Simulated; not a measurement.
# Ti2Te3Pt: a closer look at a trial structure, part 3 of 3

Aim: for this structure of Ti2Te3Pt, compute bands, density of states and charges, tighten the relaxation and test it by its phonons.

DFT PBE, scalar-relativistic, plane waves, PAW. Earlier steps stand in the parts before.

## 4. Phonons at the zone centre

Input file input.yaml:

```yaml
crystal:
  lattice:
    - [3.9076273845, 0.0, 0.0]
    - [0.0, 3.9076273845, 0.0]
    - [0.0, 0.0, 8.2495771234]
  atoms:
    - { symbol: Ti, position: [0.0, 0.5, 0.7404508236] }
    - { symbol: Ti, position: [0.5, 0.0, 0.2595491764] }
    - { symbol: Te, position: [0.5, 0.5, 0.0] }
    - { symbol: Te, position: [0.0, 0.5, 0.3776859096] }
    - { symbol: Te, position: [0.5, 0.0, 0.6223140904] }
    - { symbol: Pt, position: [0.0, 0.0, 0.0] }
basis:
  ecutwfc: 420
kpoints:
  mp_grid: { grid: [10, 10, 6] }
hamiltonian:
  xc: pbe
scf:
  occupations: { method: fermi_dirac, width: 0.15 }
output:
  eigenvalues: true
phonons:
  method: dfpt
  eigenvectors: true
```

On the command line:

```console
dft run input.yaml --threads 1 --pin off --max-ram 2560MiB --backend cpu --events-out ev --progress --plain --runs-dir out
```

The log of the run:

```text
Warning: RAYON_NUM_THREADS=1 ignored (pool sized by the plan → 1); use --threads N
band count auto-derived: 55 (N_el = 90.0; filled up to band 45; 54 by the electrons, moments and atoms)
zone centre: on kpoints.mp_grid the ground state, and the responses unless they are solved on pairs of k-points, stand on 144 of the mesh's 600 k-points, reduced under 4 symmetry operations, with k and −k counted as one. Each operation leaves every solved displacement unchanged or reverses it
Engine: dft, aarch64-unknown-linux-gnu
Pseudopotentials: kind: paw
Pseudopotential: Ti, paw, valence charge 12, recommended cutoff 420 eV (normal), Ti.paw
Pseudopotential: Te, paw, valence charge 16, recommended cutoff 420 eV (normal), Te.paw
Pseudopotential: Pt, paw, valence charge 18, recommended cutoff 420 eV (normal), Pt.paw
Functional definition: PBE
  parameter kappa = 0.804
  parameter beta = 0.06672455060314922
  exchange = pbe_x(kappa = kappa, mu = beta*pi^2/3)
  correlation = pbe_c(beta = beta)
Crystal: 6 atoms, lattice volume = 125.967 Å³
Basis set: ecut = 420 eV, 2483 PW (Γ), exchange–correlation on 54×54×120 points (8 copies of the dense FFT grid, shifted against one another)
Bands: 55, of which v1, the nominal top of the filled ones, is band 45 counted from 1 (44 counted from 0)
Symmetry: 8 space group operations
k-points: 144 of 600 (irreducible under 4 space group operations, time reversal used)
Non-local potential: Ti, projectors of the file, l = 0: 3, l = 1: 2, l = 2: 3, l = 3: 1
Non-local potential: Te, projectors of the file, l = 0: 2, l = 1: 2, l = 2: 2, l = 3: 2
Non-local potential: Pt, projectors of the file, l = 0: 3, l = 1: 2, l = 2: 2, l = 3: 1
PAW form: soft (Blöchl's): semilocal exchange-correlation on the pseudo side does not see the compensation charge
PAW one-centre angular grid: Ti, 590 points (default); XC on 64 Gauss nodes
PAW one-centre angular grid: Te, 590 points (default); XC on 64 Gauss nodes
PAW one-centre angular grid: Pt, 590 points (default); XC on 64 Gauss nodes
Initial density: superposition of atomic densities (neutral atoms: chi_scale 0, normalization atom), corrected by the library's trained network
Initial wavefunctions: pseudopotential atomic-orbital guess
Functional: x = pbe(κ = 0.804, μ = 0.2195149727645171), c = pbe(β = 0.06672455060314922)
SCF iter   1: F=—  HF=-38465.839384 eV  |F-HF|=—  |Δ(HF+E_count)|=         —  Δρ=4.87e-3  dr2=4.68e-2  ethr=1.77e-3  ⟨swp⟩=5.9  Hψ=27869  notcnv=0
preconditioner: auto → Kerker (q_TF=auto, 2.580 Å⁻¹)  [metal: Δε(μ)=0.008 eV  Ē_g=6.308 eV  σ=0.150 eV  W_gap=0.01  n_scr=38 (ndim 8)  ℏωp=19.9 eV  f_vac=0.000  D(μ)=4.37/eV (n_scr^D=38)]
SCF iter   2: F=—  HF=-38465.838759 eV  |F-HF|=—  |Δ(HF+E_count)|=   6.26e-4  Δρ=2.75e-3  dr2=2.45e-2  ethr=5.20e-5  ⟨swp⟩=2.0  Hψ=9785  notcnv=0
SCF iter   3: F=—  HF=-38465.837359 eV  |F-HF|=—  |Δ(HF+E_count)|=   1.40e-3  Δρ=5.07e-4  dr2=3.02e-3  ethr=2.72e-5  ⟨swp⟩=2.0  Hψ=8383  notcnv=0
SCF iter   4: F=—  HF=-38465.836974 eV  |F-HF|=—  |Δ(HF+E_count)|=   3.85e-4  Δρ=2.38e-4  dr2=1.72e-4  ethr=3.36e-6  ⟨swp⟩=2.0  Hψ=9375  notcnv=0
SCF iter   5: F=—  HF=-38465.836965 eV  |F-HF|=—  |Δ(HF+E_count)|=   8.81e-6  Δρ=7.31e-5  dr2=1.49e-5  ethr=1.91e-7  ⟨swp⟩=2.0  Hψ=10544  notcnv=0
SCF iter   6: F=—  HF=-38465.836962 eV  |F-HF|=—  |Δ(HF+E_count)|=   2.84e-6  Δρ=2.42e-5  dr2=1.34e-6  ethr=1.66e-8  ⟨swp⟩=2.0  Hψ=10541  notcnv=0
SCF iter   7: F=—  HF=-38465.836960 eV  |F-HF|=—  |Δ(HF+E_count)|=   2.37e-6  Δρ=6.76e-6  dr2=7.96e-8  ethr=1.49e-9  ⟨swp⟩=2.0  Hψ=10688  notcnv=0
SCF iter   8: F=—  HF=-38465.836960 eV  |F-HF|=—  |Δ(HF+E_count)|=   1.27e-8  Δρ=1.82e-6  dr2=6.24e-9  ethr=8.84e-11  ⟨swp⟩=2.0  Hψ=10756  notcnv=0
SCF iter   9: F=—  HF=-38465.836960 eV  |F-HF|=—  |Δ(HF+E_count)|=  1.60e-10  Δρ=4.72e-7  dr2=3.72e-10  ethr=6.93e-12  ⟨swp⟩=2.0  Hψ=10848  notcnv=0
SCF iter  10: F=—  HF=-38465.836960 eV  |F-HF|=—  |Δ(HF+E_count)|=  5.82e-11  Δρ=1.54e-7  dr2=4.41e-11  ethr=1.00e-12  ⟨swp⟩=1.5  Hψ=9076  notcnv=0
SCF iter  11: F=-38465.836960 eV  HF=-38465.836960 eV  |F-HF|=7.28e-12  |Δ(HF+E_count)|=    0.00e0  Δρ=4.73e-8  dr2=4.25e-12  ethr=1.00e-12  ⟨swp⟩=6.2  Hψ=34288  notcnv=0
SCF 1 converged in 11 iterations: F = -38465.836960 eV  dr2 = 4.25e-12
DFPT response loops at Γ: preconditioner auto → Kerker (q_TF=auto, 2.580 Å⁻¹) (partly filled bands, converged f_vac=0.000); β = 1.00, the filter's whole step (`scf.mixing.beta` (0.50) is not read by the response loops under this deck's `scf.mixing.preconditioner`; to damp them name `kerker` or `kerker_dos`, under which they read `scf.mixing.beta`, and type it under 1.00, their step now; both keys bind the ground state too); Broyden in place of MSR1
the response loops of the zone centre start from zero, take more passes and end by a threshold: the memory limit or budget leaves too little room for the subspace of the ground state's own states beside the solves, or none could be made (phonons.method)
Step cancelled. What follows is not a result of the run: it is the report of the last solve that finished, which converged after 11 SCF iterations.
Free energy (F): -38465.836960 eV
Harris-Foulkes:  -38465.836960 eV  (|F-HF|=7.28e-12)
Internal energy: -38465.510108 eV  (E = F + TS)
E sigma→0 (E₀):  -38465.673534 eV
Entropy (-TS):   -0.326852 eV (-54.475 meV/atom)
Fermi energy:    14.818553 eV
--- Per-component energies (eV) ---
  E_band       = -1108.158142
  E_kinetic    = 1729.093869
  E_local      = -6616.779149  (includes V_loc(G=0)·N_el)
  E_nonlocal   = -711.568464
  E_hartree    = 3564.848581
  E_xc         = -832.524424
  E_vxc        = -863.456595  (∫ρ·V_xc dr)
  E_paw        = -25539.453412  (= ΣΔE_a)
  E_vpaw       = -1775.144884  (= ΣTr[D̂ρ^β])
  E_aug_tail   = -0.000102  (compensation charges beyond the density's cutoff)
  E_ewald      = -10059.127006
  E_smearing   = -0.326852  (= −TS)
  E_closure    = 0.000000  (closes the sum)
  Σ components = -38465.836960   (vs F -38465.836960, Δ=0.00e0)
--- Band table (eV; the first three rows and the last of 144) ---
  k-point 0: bands = ["-83.4751", "-42.7782", "-42.7780", "-37.7770", "-37.7770", "-37.6519", "-23.0218", "-23.0164", "-22.9591", "-22.9591", "-22.9390", "-22.3994", "-22.3938", "-22.3933", "-22.3933", "-22.3899", "-22.3838", "-22.3816", "-22.3807", "-22.3764", "-22.3764", "-19.0963", "-19.0963", "-19.0181", "-19.0181", "-19.0008", "-18.9911", "0.9696", "2.0440", "3.5443", "9.8576", "9.8689", "10.5134", "11.3546", "11.4438", "11.4438", "11.8063", "11.8063", "11.9019", "11.9019", "12.1641", "13.2984", "13.3801", "14.1419", "14.1419", "14.6471", "15.1528", "15.2211", "15.5509", "15.6696", "16.1819", "16.1819", "16.9005", "16.9005", "17.2489"]
  k-point 1: bands = ["-83.4751", "-42.7782", "-42.7780", "-37.7770", "-37.7770", "-37.6519", "-23.0218", "-23.0164", "-22.9591", "-22.9591", "-22.9390", "-22.3994", "-22.3938", "-22.3933", "-22.3933", "-22.3899", "-22.3838", "-22.3816", "-22.3807", "-22.3764", "-22.3764", "-19.0963", "-19.0963", "-19.0181", "-19.0181", "-19.0002", "-18.9918", "1.0155", "1.9306", "3.6396", "9.3792", "10.2126", "10.6724", "11.3546", "11.4522", "11.4522", "11.7737", "11.7737", "11.9248", "11.9248", "12.2167", "13.1979", "13.4292", "14.1425", "14.1425", "14.4949", "15.1396", "15.2346", "15.5210", "15.8247", "16.2151", "16.2151", "16.8637", "16.8637", "17.1879"]
  k-point 2: bands = ["-83.4751", "-42.7782", "-42.7780", "-37.7770", "-37.7770", "-37.6519", "-23.0218", "-23.0164", "-22.9592", "-22.9592", "-22.9390", "-22.3994", "-22.3938", "-22.3933", "-22.3933", "-22.3899", "-22.3838", "-22.3816", "-22.3807", "-22.3764", "-22.3764", "-19.0963", "-19.0963", "-19.0181", "-19.0181", "-18.9985", "-18.9935", "1.1444", "1.6882", "3.8108", "9.0012", "10.3216", "10.9848", "11.3547", "11.4705", "11.4705", "11.7272", "11.7272", "11.9502", "11.9502", "12.3194", "13.1443", "13.4418", "14.1448", "14.1448", "14.1659", "15.1208", "15.2539", "15.4811", "16.1390", "16.2873", "16.2873", "16.7848", "16.7848", "17.0164"]
  k-point 143: bands = ["-83.4750", "-42.7765", "-42.7765", "-37.7803", "-37.7803", "-37.6519", "-23.0185", "-23.0119", "-22.9605", "-22.9605", "-22.9366", "-22.3993", "-22.3966", "-22.3966", "-22.3940", "-22.3828", "-22.3828", "-22.3790", "-22.3764", "-22.3764", "-22.3738", "-19.1144", "-19.1132", "-19.0327", "-19.0327", "-18.9893", "-18.9893", "2.5460", "3.6094", "3.6094", "8.9619", "9.1472", "9.2193", "9.2193", "10.8165", "10.9326", "10.9326", "11.0438", "11.7597", "12.0847", "12.1925", "12.4812", "12.4812", "12.5331", "13.1183", "14.6306", "15.7710", "15.7710", "15.8323", "15.8323", "16.0945", "16.5161", "16.5161", "17.6118", "17.8982"]
End of that report.
Error: SIGTERM received: cancelled by the caller after 4 completed zone-centre DFPT responses
```

Run time: 24 min. Hardware: 1 thread of Arm Neoverse V2, shared host.

Time ran out before the run ended; nothing from it is used below.

## 5. Results

The summary covers parts 1 to 3.

| quantity | value |
| --- | --- |
| gap | none (metal) |
| states at the Fermi level | 6.72 per eV per cell |
| Bader charges | Ti +1.34, Te -0.76 to -0.17, Pt -0.97 e |

It comes out metallic. Of the projected weight within 0.25 eV of the Fermi level, the largest part is Ti 3d (77 %). Bader charges reach 1.3 e, so charge transfer in this metal is strong. These runs have no spin-orbit coupling; with Pt, Te it would split and shift bands.
